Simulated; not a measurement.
Born–Oppenheimer molecular dynamics of a periodic cell of 15 atoms, V2Cu5Te6Se2 (host VCu3Te3Se, host structure R3m, one Cu atom removed), cell charge -1. It goes on from the last frame of an earlier run, with new velocities.

Computed with DFT PBE, scalar-relativistic, plane waves, PAW. Settings: cutoff 420 eV, k mesh 1x1x1, fermi-dirac smearing 0.05 eV, no spin polarisation.

```
ensemble        : NVT, Nosé–Hoover chain
time step       : 3 fs
steps asked     : 150
set temperature : 650 K
thermostat      : time constant 100 fs, chain length 3
seed            : 409154
```

Frames 3 fs apart, positions in Å, forces in eV/Å.

Velocities at 390.0 fs (Å/ps):

```
V -1.46 -3.03 1.16
Cu -2.99 0.21 0.43
Cu -3.18 2.01 2.56
Cu -2.58 -0.17 -4.42
Te 1.36 4.72 -0.55
Te 0.32 -0.61 -0.85
Te 1.32 -3.73 -6.51
Se 0.73 -2.05 2.11
V -0.62 3.79 -2.66
Cu 0.85 -0.53 1.60
Cu 2.89 -0.55 -2.62
Te -0.75 -3.77 -0.22
Te -1.59 1.56 3.30
Te 1.78 -0.21 2.73
Se 0.71 4.09 4.23
```

```xyz
15
Lattice="-4.1234 -2.3806 6.9080 4.1234 -2.3806 6.9080 0.0000 4.7613 6.9080" Properties=species:S:1:pos:R:3:forces:R:3 time_fs=390.0 energy_less_start_eV=0.748 T=744
V 0.221 0.359 0.055 -1.68 -0.80 -0.48
Cu -2.005 -0.838 8.233 0.86 1.00 -0.35
Cu 2.415 -1.591 8.961 -0.14 0.64 -0.19
Cu 0.773 1.637 8.411 -0.08 -0.59 1.00
Te 0.382 2.732 6.334 0.41 0.37 -1.03
Te 1.827 -1.769 6.557 0.23 0.22 -0.30
Te -2.408 -0.485 5.692 0.83 0.16 -0.40
Se 0.642 0.174 2.253 -1.60 -0.48 1.44
V -0.245 -0.108 10.274 1.25 -0.93 0.73
Cu -2.012 1.781 11.954 -0.08 -0.39 -0.21
Cu -0.887 -2.505 12.008 0.22 0.24 0.16
Te -0.513 -2.510 9.451 0.78 -0.23 0.04
Te -1.750 1.485 9.180 -0.33 1.00 -0.25
Te 2.278 0.604 10.189 -0.53 -0.42 -0.26
Se -0.577 -0.147 12.522 -0.12 0.21 0.09
15
Lattice="-4.1234 -2.3806 6.9080 4.1234 -2.3806 6.9080 0.0000 4.7613 6.9080" Properties=species:S:1:pos:R:3:forces:R:3 time_fs=393.0 energy_less_start_eV=0.741 T=752
V 0.215 0.349 0.059 -1.56 -0.48 -0.46
Cu -2.014 -0.837 8.234 0.87 0.99 -0.38
Cu 2.405 -1.585 8.968 -0.12 0.60 -0.24
Cu 0.765 1.636 8.398 -0.03 -0.64 1.09
Te 0.386 2.747 6.332 0.35 0.13 -1.07
Te 1.828 -1.770 6.554 0.22 0.23 -0.25
Te -2.404 -0.496 5.673 0.73 0.14 -0.24
Se 0.643 0.168 2.260 -1.63 -0.44 1.36
V -0.246 -0.098 10.267 1.27 -1.11 1.00
Cu -2.009 1.779 11.958 -0.04 -0.39 -0.24
Cu -0.879 -2.506 12.000 0.21 0.29 0.21
Te -0.515 -2.522 9.451 0.77 -0.05 0.04
Te -1.754 1.490 9.190 -0.37 1.01 -0.34
Te 2.283 0.603 10.197 -0.61 -0.37 -0.33
Se -0.575 -0.135 12.534 -0.06 0.12 -0.17
15
Lattice="-4.1234 -2.3806 6.9080 4.1234 -2.3806 6.9080 0.0000 4.7613 6.9080" Properties=species:S:1:pos:R:3:forces:R:3 time_fs=396.0 energy_less_start_eV=0.734 T=760
V 0.207 0.339 0.061 -1.40 -0.13 -0.39
Cu -2.021 -0.834 8.235 0.84 0.95 -0.39
Cu 2.395 -1.577 8.975 -0.11 0.56 -0.29
Cu 0.758 1.634 8.387 0.01 -0.68 1.15
Te 0.391 2.761 6.329 0.30 -0.16 -1.10
Te 1.829 -1.772 6.552 0.19 0.24 -0.20
Te -2.399 -0.507 5.653 0.63 0.11 -0.07
Se 0.643 0.161 2.268 -1.62 -0.38 1.23
V -0.244 -0.089 10.261 1.25 -1.25 1.22
Cu -2.007 1.777 11.963 0.00 -0.38 -0.27
Cu -0.870 -2.508 11.992 0.21 0.32 0.26
Te -0.516 -2.533 9.450 0.74 0.11 0.04
Te -1.760 1.496 9.200 -0.37 0.99 -0.41
Te 2.288 0.602 10.205 -0.66 -0.33 -0.39
Se -0.573 -0.122 12.547 -0.01 0.02 -0.38
15
Lattice="-4.1234 -2.3806 6.9080 4.1234 -2.3806 6.9080 0.0000 4.7613 6.9080" Properties=species:S:1:pos:R:3:forces:R:3 time_fs=399.0 energy_less_start_eV=0.728 T=767
V 0.196 0.328 0.062 -1.19 0.24 -0.29
Cu -2.027 -0.830 8.235 0.79 0.87 -0.38
Cu 2.385 -1.569 8.982 -0.09 0.50 -0.34
Cu 0.750 1.632 8.377 0.04 -0.70 1.18
Te 0.395 2.775 6.325 0.25 -0.47 -1.11
Te 1.831 -1.774 6.549 0.14 0.26 -0.16
Te -2.394 -0.518 5.633 0.52 0.09 0.09
Se 0.641 0.153 2.278 -1.59 -0.29 1.07
V -0.241 -0.082 10.258 1.19 -1.33 1.37
Cu -2.005 1.774 11.967 0.03 -0.36 -0.32
Cu -0.860 -2.508 11.985 0.21 0.35 0.31
Te -0.517 -2.545 9.450 0.71 0.26 0.02
Te -1.765 1.502 9.209 -0.35 0.94 -0.45
Te 2.292 0.601 10.212 -0.69 -0.28 -0.43
Se -0.571 -0.110 12.559 0.05 -0.08 -0.56
15
Lattice="-4.1234 -2.3806 6.9080 4.1234 -2.3806 6.9080 0.0000 4.7613 6.9080" Properties=species:S:1:pos:R:3:forces:R:3 time_fs=402.0 energy_less_start_eV=0.724 T=772
V 0.183 0.317 0.064 -0.96 0.62 -0.15
Cu -2.032 -0.825 8.234 0.71 0.77 -0.35
Cu 2.375 -1.560 8.989 -0.08 0.44 -0.38
Cu 0.742 1.628 8.369 0.05 -0.70 1.18
Te 0.400 2.789 6.321 0.19 -0.81 -1.11
Te 1.832 -1.775 6.546 0.07 0.27 -0.13
Te -2.388 -0.529 5.613 0.40 0.08 0.24
Se 0.637 0.146 2.290 -1.53 -0.19 0.86
V -0.235 -0.078 10.256 1.08 -1.36 1.45
Cu -2.002 1.770 11.970 0.07 -0.34 -0.36
Cu -0.850 -2.508 11.979 0.20 0.37 0.35
Te -0.517 -2.556 9.449 0.67 0.40 0.01
Te -1.771 1.509 9.218 -0.28 0.85 -0.47
Te 2.296 0.599 10.220 -0.71 -0.23 -0.45
Se -0.569 -0.097 12.571 0.11 -0.18 -0.70
15
Lattice="-4.1234 -2.3806 6.9080 4.1234 -2.3806 6.9080 0.0000 4.7613 6.9080" Properties=species:S:1:pos:R:3:forces:R:3 time_fs=405.0 energy_less_start_eV=0.725 T=775
V 0.168 0.308 0.064 -0.70 0.97 0.00
Cu -2.036 -0.819 8.233 0.62 0.66 -0.32
Cu 2.365 -1.551 8.995 -0.07 0.38 -0.42
Cu 0.734 1.623 8.363 0.06 -0.69 1.16
Te 0.405 2.803 6.316 0.14 -1.15 -1.08
Te 1.833 -1.776 6.543 -0.02 0.29 -0.11
Te -2.382 -0.540 5.593 0.29 0.08 0.39
Se 0.631 0.138 2.302 -1.45 -0.06 0.64
V -0.228 -0.076 10.257 0.93 -1.35 1.48
Cu -1.999 1.766 11.973 0.10 -0.31 -0.41
Cu -0.840 -2.508 11.972 0.20 0.39 0.39
Te -0.518 -2.567 9.448 0.63 0.53 -0.01
Te -1.777 1.517 9.227 -0.19 0.74 -0.47
Te 2.299 0.598 10.227 -0.71 -0.19 -0.46
Se -0.567 -0.085 12.582 0.17 -0.28 -0.80
15
Lattice="-4.1234 -2.3806 6.9080 4.1234 -2.3806 6.9080 0.0000 4.7613 6.9080" Properties=species:S:1:pos:R:3:forces:R:3 time_fs=408.0 energy_less_start_eV=0.730 T=775
V 0.152 0.300 0.065 -0.43 1.28 0.16
Cu -2.039 -0.812 8.232 0.53 0.53 -0.27
Cu 2.354 -1.541 9.000 -0.06 0.31 -0.46
Cu 0.726 1.618 8.358 0.05 -0.66 1.13
Te 0.410 2.816 6.310 0.08 -1.48 -1.04
Te 1.835 -1.777 6.539 -0.12 0.32 -0.09
Te -2.376 -0.551 5.573 0.19 0.09 0.53
Se 0.624 0.130 2.315 -1.36 0.06 0.41
V -0.219 -0.076 10.261 0.74 -1.29 1.45
Cu -1.997 1.762 11.976 0.14 -0.27 -0.46
Cu -0.830 -2.507 11.966 0.20 0.40 0.43
Te -0.517 -2.578 9.448 0.58 0.64 -0.02
Te -1.783 1.525 9.236 -0.07 0.60 -0.45
Te 2.302 0.596 10.233 -0.69 -0.13 -0.46
Se -0.564 -0.072 12.592 0.24 -0.38 -0.87
15
Lattice="-4.1234 -2.3806 6.9080 4.1234 -2.3806 6.9080 0.0000 4.7613 6.9080" Properties=species:S:1:pos:R:3:forces:R:3 time_fs=411.0 energy_less_start_eV=0.742 T=772
V 0.136 0.294 0.066 -0.15 1.52 0.31
Cu -2.042 -0.804 8.230 0.43 0.41 -0.21
Cu 2.344 -1.530 9.005 -0.06 0.23 -0.49
Cu 0.719 1.611 8.355 0.04 -0.63 1.08
Te 0.415 2.828 6.304 0.02 -1.77 -0.96
Te 1.836 -1.778 6.536 -0.25 0.34 -0.08
Te -2.370 -0.562 5.554 0.10 0.12 0.66
Se 0.615 0.122 2.328 -1.26 0.20 0.18
V -0.209 -0.079 10.267 0.53 -1.20 1.37
Cu -1.994 1.757 11.978 0.17 -0.23 -0.52
Cu -0.819 -2.506 11.961 0.19 0.40 0.47
Te -0.516 -2.588 9.447 0.53 0.75 -0.04
Te -1.789 1.534 9.244 0.07 0.44 -0.42
Te 2.305 0.594 10.240 -0.67 -0.08 -0.45
Se -0.562 -0.061 12.601 0.31 -0.48 -0.91
15
Lattice="-4.1234 -2.3806 6.9080 4.1234 -2.3806 6.9080 0.0000 4.7613 6.9080" Properties=species:S:1:pos:R:3:forces:R:3 time_fs=414.0 energy_less_start_eV=0.760 T=765
V 0.119 0.291 0.068 0.14 1.67 0.44
Cu -2.044 -0.795 8.228 0.35 0.29 -0.15
Cu 2.333 -1.520 9.009 -0.06 0.14 -0.52
Cu 0.711 1.604 8.353 0.03 -0.58 1.02
Te 0.421 2.838 6.296 -0.04 -2.01 -0.86
Te 1.837 -1.778 6.532 -0.38 0.37 -0.09
Te -2.364 -0.573 5.535 0.01 0.15 0.78
Se 0.605 0.114 2.342 -1.16 0.33 -0.04
V -0.197 -0.083 10.276 0.31 -1.09 1.26
Cu -1.991 1.752 11.979 0.19 -0.19 -0.57
Cu -0.808 -2.504 11.957 0.18 0.40 0.50
Te -0.515 -2.598 9.447 0.47 0.84 -0.05
Te -1.795 1.542 9.252 0.22 0.27 -0.38
Te 2.307 0.592 10.246 -0.63 -0.02 -0.43
Se -0.559 -0.050 12.609 0.38 -0.58 -0.91
15
Lattice="-4.1234 -2.3806 6.9080 4.1234 -2.3806 6.9080 0.0000 4.7613 6.9080" Properties=species:S:1:pos:R:3:forces:R:3 time_fs=417.0 energy_less_start_eV=0.783 T=754
V 0.102 0.291 0.071 0.42 1.73 0.54
Cu -2.045 -0.787 8.225 0.27 0.18 -0.08
Cu 2.323 -1.509 9.012 -0.05 0.06 -0.55
Cu 0.703 1.596 8.352 0.01 -0.53 0.95
Te 0.426 2.847 6.289 -0.12 -2.17 -0.74
Te 1.838 -1.778 6.529 -0.53 0.40 -0.09
Te -2.358 -0.584 5.517 -0.06 0.20 0.89
Se 0.593 0.106 2.355 -1.05 0.46 -0.24
V -0.186 -0.089 10.287 0.08 -0.96 1.11
Cu -1.987 1.747 11.979 0.22 -0.15 -0.62
Cu -0.797 -2.502 11.953 0.17 0.39 0.53
Te -0.514 -2.607 9.446 0.41 0.92 -0.06
Te -1.801 1.552 9.259 0.37 0.09 -0.34
Te 2.308 0.590 10.252 -0.59 0.04 -0.39
Se -0.555 -0.039 12.616 0.45 -0.67 -0.90
15
Lattice="-4.1234 -2.3806 6.9080 4.1234 -2.3806 6.9080 0.0000 4.7613 6.9080" Properties=species:S:1:pos:R:3:forces:R:3 time_fs=420.0 energy_less_start_eV=0.811 T=741
V 0.086 0.293 0.074 0.70 1.68 0.61
Cu -2.046 -0.777 8.223 0.20 0.09 -0.02
Cu 2.312 -1.498 9.015 -0.06 -0.03 -0.58
Cu 0.696 1.587 8.353 0.00 -0.48 0.88
Te 0.431 2.855 6.280 -0.19 -2.25 -0.59
Te 1.839 -1.778 6.526 -0.67 0.44 -0.11
Te -2.351 -0.594 5.499 -0.13 0.26 0.99
Se 0.580 0.100 2.369 -0.94 0.57 -0.43
V -0.174 -0.097 10.299 -0.15 -0.82 0.94
Cu -1.984 1.741 11.979 0.24 -0.11 -0.67
Cu -0.786 -2.498 11.950 0.16 0.38 0.55
Te -0.512 -2.615 9.445 0.35 0.99 -0.07
Te -1.806 1.561 9.267 0.51 -0.08 -0.30
Te 2.309 0.588 10.258 -0.54 0.10 -0.36
Se -0.551 -0.029 12.622 0.51 -0.76 -0.85
15
Lattice="-4.1234 -2.3806 6.9080 4.1234 -2.3806 6.9080 0.0000 4.7613 6.9080" Properties=species:S:1:pos:R:3:forces:R:3 time_fs=423.0 energy_less_start_eV=0.843 T=726
V 0.071 0.299 0.078 0.97 1.54 0.64
Cu -2.047 -0.768 8.220 0.15 0.01 0.04
Cu 2.301 -1.487 9.017 -0.06 -0.12 -0.60
Cu 0.688 1.577 8.355 -0.02 -0.42 0.81
Te 0.436 2.861 6.272 -0.28 -2.25 -0.41
Te 1.839 -1.778 6.522 -0.80 0.47 -0.12
Te -2.345 -0.605 5.482 -0.18 0.33 1.09
Se 0.567 0.093 2.382 -0.83 0.68 -0.60
V -0.162 -0.107 10.313 -0.35 -0.68 0.74
Cu -1.979 1.736 11.977 0.25 -0.07 -0.72
Cu -0.774 -2.495 11.947 0.14 0.37 0.58
Te -0.510 -2.623 9.445 0.30 1.05 -0.07
Te -1.812 1.570 9.274 0.65 -0.24 -0.27
Te 2.310 0.586 10.263 -0.49 0.16 -0.31
Se -0.547 -0.020 12.627 0.57 -0.85 -0.79
```

Of the whole run (450 fs, mean temperature of the second half 653 K): The conserved energy stayed within 0.14 meV per atom of its start (net change 0.14 meV per atom), so the integration is sound. A run of 0.45 ps of so small a system gives no equilibrium averages. Limits of this set-up: coarse k mesh, magnetic elements without spin, charged cell in a uniform background, uncorrected.

Time of the run: 10 min on 1 thread of Arm Neoverse V2 (shared host), peak memory 0.64 GiB.
